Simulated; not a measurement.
Predict the output of the script below (the DFT code, driven from Python).

The script, `bde_ch6o2si2.py`:
```python
"""Cost of removing each kind of hydrogen from CH6O2Si2, fragments frozen."""

import dft as az


def energy(molecule, charge=0, unpaired=0):
    calc = (
        molecule.calculation()
        .basis(gaussian="6-31G*")
        .functional("hf")  # exchange and correlation
    )
    if charge:
        calc = calc.charge(charge)
    if unpaired:
        calc = calc.spin("collinear", total=unpaired)
    return calc.run(threads=1, pin="off").report["free_energy_ev"]

GEOMETRY = """
O    -1.26870   -1.08870   -0.00240
C    -0.25180   -0.49820    0.22020
Si    0.83790   -1.30590    1.50460
O     0.28770    0.65280   -0.36400
Si   -0.63160    1.47170   -1.52870
H     0.21990   -1.36260    2.85690
H     1.30040   -2.68700    1.13320
H     2.17200   -0.51820    1.69600
H    -1.91400    1.98450   -0.91010
H     0.17010    2.66090   -1.89480
H    -0.85650    0.63370   -2.69030
"""

def without(molecule, index):
    rest = az.Crystal.molecule()
    for i, site in enumerate(molecule.cartesian_sites):
        if i != index:
            rest = rest.atom(site.symbol, site.position_ang)
    return rest


def main() -> None:
    ch6o2si2 = az.Crystal.molecule()
    for line in GEOMETRY.strip().splitlines():
        symbol, *xyz = line.split()
        ch6o2si2 = ch6o2si2.atom(symbol, [float(v) for v in xyz])

    whole = energy(ch6o2si2, 0)
    hydrogen = energy(az.Crystal.molecule().atom("H", (0, 0, 0)), 0, 1)
    print(f"E(molecule) = {whole:.5f} eV, E(H) = {hydrogen:.5f} eV")
    for index in [7, 10]:
        radical = energy(without(ch6o2si2, index), 0, 1)
        print(f"H{index}: homolysis {(radical + hydrogen - whole):.3f} eV")
        anion = energy(without(ch6o2si2, index), -1)
        print(f"H{index}: loss of a proton {(anion - whole):.3f} eV")


if __name__ == "__main__":
    main()
```

```console
$ python bde_ch6o2si2.py
E(molecule) = -20923.70591 eV, E(H) = -13.55761 eV
H7: homolysis 3.264 eV
H7: loss of a proton 17.525 eV
H10: homolysis 3.403 eV
H10: loss of a proton 17.185 eV
```

Notes:
- The settings weren't tested for convergence.
- The geometry is a force-field or estimated start, not a minimum of this method, and the basis set is short of its limit. All parts are taken at fixed geometry, without zero-point energy.
- Hartree-Fock leaves correlation out, so bond, atomisation and ionisation energies come out well too low.
- Anions want diffuse functions, which this basis lacks.
- Hardware and time: 8.7 s on 1 thread of Arm Neoverse V1 (shared host), peak memory 0.26 GiB.

(Lines on the test bed's own set-up are left out of the output.)
